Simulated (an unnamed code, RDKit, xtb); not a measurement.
# Isomers of C2H11B2NSi, a sample narrowed down, part 2 of 2

Which of a sample of isomers of C2H11B2NSi is the most stable in the gas at 298.15 K, and what are its properties? The sample is small against all isomers, and the most stable one of this formula need not be in it.

xtb, the unnamed code and PySCF; isolated molecules. Earlier steps stand in the parts before.

## 10. c588a at MP2/def2-TZVPP

Contents of input.yaml:

```yaml
basis:
  gaussian:
    orbitals: def2-TZVPP
crystal:
  periodic: [false, false, false]
  atoms:
    - {symbol: C, position_ang: [-0.277862, -2.455477, -0.115798]}
    - {symbol: C, position_ang: [-2.069713, -0.676563, 0.867036]}
    - {symbol: B, position_ang: [1.756122, -0.140012, -0.017107]}
    - {symbol: B, position_ang: [-0.576877, -1.009174, 0.450441]}
    - {symbol: "N", position_ang: [0.476291, -0.000718, 0.595897]}
    - {symbol: Si, position_ang: [0.131145, 1.524528, 1.471576]}
    - {symbol: H, position_ang: [2.565618, 0.752806, 0.073163]}
    - {symbol: H, position_ang: [2.038349, -1.127377, -0.646335]}
    - {symbol: H, position_ang: [-0.566023, 1.226206, 2.753487]}
    - {symbol: H, position_ang: [-0.731945, 2.428162, 0.657655]}
    - {symbol: H, position_ang: [1.418974, 2.204916, 1.762445]}
    - {symbol: H, position_ang: [-1.029912, -3.185675, 0.224591]}
    - {symbol: H, position_ang: [0.725596, -2.843429, 0.110414]}
    - {symbol: H, position_ang: [-0.359425, -2.424119, -1.219674]}
    - {symbol: H, position_ang: [-2.255515, -1.122466, 1.863914]}
    - {symbol: H, position_ang: [-2.783654, -1.171077, 0.187049]}
    - {symbol: H, position_ang: [-2.343932, 0.387831, 0.935207]}
correlation:
  method: mp2
  frozen_orbitals: {Si: 5, C: 1, H: 0, "N": 1, B: 1}
total_charge: 0
```

Run with:

```sh
$ dft run input.yaml --threads 4 --pin off --max-ram 7830MiB --events-out events.jsonl --progress --plain --runs-dir runs
```

The log of the run:

```text
Warning: RAYON_NUM_THREADS=4 ignored (pool sized by the plan → 4); use --threads N
Functional definition: HF
  name "HF"
  exchange = exact_x
  correlation = 0
2024 factors; integrals over basis functions are off by at most 1.1e-3 eV
mean field evaluation 1: about -12921.2348 eV, gradient 4.6e1 eV
mean field evaluation 2: about -12921.4635 eV, gradient 4.6e1 eV
mean field evaluation 4: about -12927.1348 eV, gradient 5.7e0 eV
mean field evaluation 8: about -12927.2427 eV, gradient 2.6e-1 eV
mean field evaluation 16: about -12927.2430 eV, gradient 1.5e-6 eV
mean field -12927.24296323 eV, -475.0674164989 hartree, gradient 1.5e-6 eV, S^2 0.000000; 0 other end points of the search recorded, 0 dependent functions left out
10 core orbitals not correlated: weight in the atoms' cores, before any rotation towards them, 1.000 or more for the frozen orbitals, at most 0.000 for the correlated occupied ones
reference -12927.24296323 eV, -475.0674164989 hartree; 17, 17 occupied and 324, 324 virtual orbitals, 2024 factors
second order -24.30831585 eV of doubles, -0.00000000 eV of singles
Total energy: -12951.55127908 eV, -475.9607306296 hartree
```

Wall time 7.5 s (4 threads of Arm Neoverse V2, shared host); peak memory 1.2 GiB.

## 11. c332a at CCSD(T)/def2-SVP

Contents of input.yaml:

```yaml
crystal:
  periodic: [false, false, false]
  atoms:
    - {symbol: C, position_ang: [-1.196416, 0.651296, -0.403908]}
    - {symbol: C, position_ang: [-2.676722, -1.676391, -0.508789]}
    - {symbol: B, position_ang: [0.015606, 0.697683, 0.618210]}
    - {symbol: B, position_ang: [-2.298826, -0.309290, 0.147729]}
    - {symbol: "N", position_ang: [1.252458, 0.116564, 0.329146]}
    - {symbol: Si, position_ang: [-1.663316, -3.102862, 0.233246]}
    - {symbol: H, position_ang: [2.032048, 0.132035, 0.976085]}
    - {symbol: H, position_ang: [1.459674, -0.358973, -0.542565]}
    - {symbol: H, position_ang: [-0.108347, 1.227312, 1.699899]}
    - {symbol: H, position_ang: [-1.620676, 1.674853, -0.385227]}
    - {symbol: H, position_ang: [-0.871915, 0.407452, -1.430287]}
    - {symbol: H, position_ang: [-2.855602, -0.007404, 1.183642]}
    - {symbol: H, position_ang: [-2.486985, -1.710836, -1.596124]}
    - {symbol: H, position_ang: [-3.728489, -1.952298, -0.317151]}
    - {symbol: H, position_ang: [-2.124975, -4.404035, -0.336904]}
    - {symbol: H, position_ang: [-1.812219, -3.161514, 1.716843]}
    - {symbol: H, position_ang: [-0.213068, -2.946520, -0.086387]}
basis:
  gaussian:
    orbitals: def2-SVP
total_charge: 0
correlation:
  method: ccsd_t
  frozen_orbitals: {Si: 5, C: 1, H: 0, "N": 1, B: 1}
```

Run with:

```sh
$ dft run input.yaml --threads 4 --pin off --max-ram 7830MiB --events-out events.jsonl --progress --plain --runs-dir runs
```

The log of the run (excerpt; [...] marks lines left out):

```text
Warning: RAYON_NUM_THREADS=4 ignored (pool sized by the plan → 4); use --threads N
Functional definition: HF
  name "HF"
[...]
1458 factors; integrals over basis functions are off by at most 1.2e-3 eV
[...]
mean field -12917.84654939 eV, -474.7221046593 hartree, gradient 5.3e-6 eV, S^2 0.000000; 0 other end points of the search recorded, 0 dependent functions left out
10 core orbitals not correlated: weight in the atoms' cores, before any rotation towards them, 1.000 or more for the frozen orbitals, at most 0.000 for the correlated occupied ones
reference -12917.84654939 eV, -474.7221046593 hartree; 17, 17 occupied and 116, 116 virtual orbitals, 1458 factors
second order -19.83688096 eV of doubles, -0.00000000 eV of singles
cycle   1  -21.32906789 eV  change    -1.5e0 eV  update   1.0e-1
[...]
cycle   9  -22.04520153 eV  change   -1.1e-5 eV  update   3.0e-5
perturbative correction -0.65801795 eV, -0.0241817135 hartree
Total energy: -12940.54976887 eV, -475.5564325862 hartree
```

It took 19 s on 4 threads of Arm Neoverse V2, shared host; peak memory 1.1 GiB.

## 12. Free energies and the winner

Energies in kcal/mol from c588a; G adds the thermal terms to the CCSD(T)/def2-SVP + MP2/def2-TZVPP - MP2/def2-SVP energy.

```csv
label,SMILES,spin,B3LYP/def2-SVP,HF/def2-SVP,MP2/def2-SVP,CCSD(T)/def2-SVP + MP2/def2-TZVPP - MP2/def2-SVP,G,share at equilibrium,T1
c588a,BN([SiH3])B(C)C,singlet,0.0,0.0,0.0,0.0,0.0,100.0 %,0.011
c332a,NBCBC[SiH3],singlet,20.9,24.7,23.2,23.0,23.0,< 0.1 %,0.012
c588at,[CH3][B]1([CH3])[BH2][N]1[SiH3] ‡,triplet,79.3,79.8,92.7,87.9,85.2,< 0.1 %,0.021
```

‡ marks the bonded skeleton alone, with all bonds drawn single: no Lewis structure was assigned that passes a check against the bond lengths.

Lowest found: c588a, `BN([SiH3])B(C)C`, a singlet. Bond lengths: C1–B4 1.582 Å, C2–B4 1.585 Å, B3–N5 1.426 Å, B4–N5 1.465 Å, N5–Si6 1.792 Å, B3–H7 1.209 Å, B3–H8 1.204 Å, Si6–H9 1.489 Å, Si6–H10 1.491 Å, Si6–H11 1.485 Å, C1–H12 1.102 Å, C1–H13 1.099 Å, C1–H14 1.107 Å, C2–H15 1.108 Å, C2–H16 1.103 Å, C2–H17 1.101 Å. Some angles: C1–B4–C2 117.6°, C1–B4–N5 121.9°, C2–B4–N5 120.4°, B3–N5–B4 122.4°, B3–N5–Si6 117.8°, B4–N5–Si6 119.7°, B4–C1–H12 111.5°, B4–C1–H13 114.9°, B4–C1–H14 108.5°, B4–C2–H15 108.1°.

```xyz
17

C    -0.2779   -2.4555   -0.1158
C    -2.0697   -0.6766    0.8670
B     1.7561   -0.1400   -0.0171
B    -0.5769   -1.0092    0.4504
N     0.4763   -0.0007    0.5959
Si    0.1311    1.5245    1.4716
H     2.5656    0.7528    0.0732
H     2.0383   -1.1274   -0.6463
H    -0.5660    1.2262    2.7535
H    -0.7319    2.4282    0.6577
H     1.4190    2.2049    1.7624
H    -1.0299   -3.1857    0.2246
H     0.7256   -2.8434    0.1104
H    -0.3594   -2.4241   -1.2197
H    -2.2555   -1.1225    1.8639
H    -2.7837   -1.1711    0.1870
H    -2.3439    0.3878    0.9352
```

## 13. Results

The summary covers parts 1 to 2.

| quantity | value |
| --- | --- |
| lowest structure found | BN([SiH3])B(C)C, singlet |
| next finalist | NBCBC[SiH3], singlet, 23.0 kcal/mol higher in G |
| share at equilibrium, among the finalists | 100.0 % |
| funnel | 16 starts, 12 minima at GFN2-xTB, 6 screening runs, 3 relaxed, 3 ranked |

The lowest structure found is `BN([SiH3])B(C)C`. The margin of 23.0 kcal/mol over the next finalist is beyond the usual error of the last level; it says nothing of structures that weren't ranked. B3LYP/def2-SVP, HF/def2-SVP and MP2/def2-SVP already put its bonding pattern lowest among the structures in one piece. One minimum inside the window was never screened. Lowest found is not proven lowest: the search is finite, and each finalist counts with one conformer. Only 4 drawn patterns were tried, so whole families of isomers are missing, and the result ranks this sample alone. The lowest isomer need not be the one that is made and kept in a bottle, which depends on barriers.
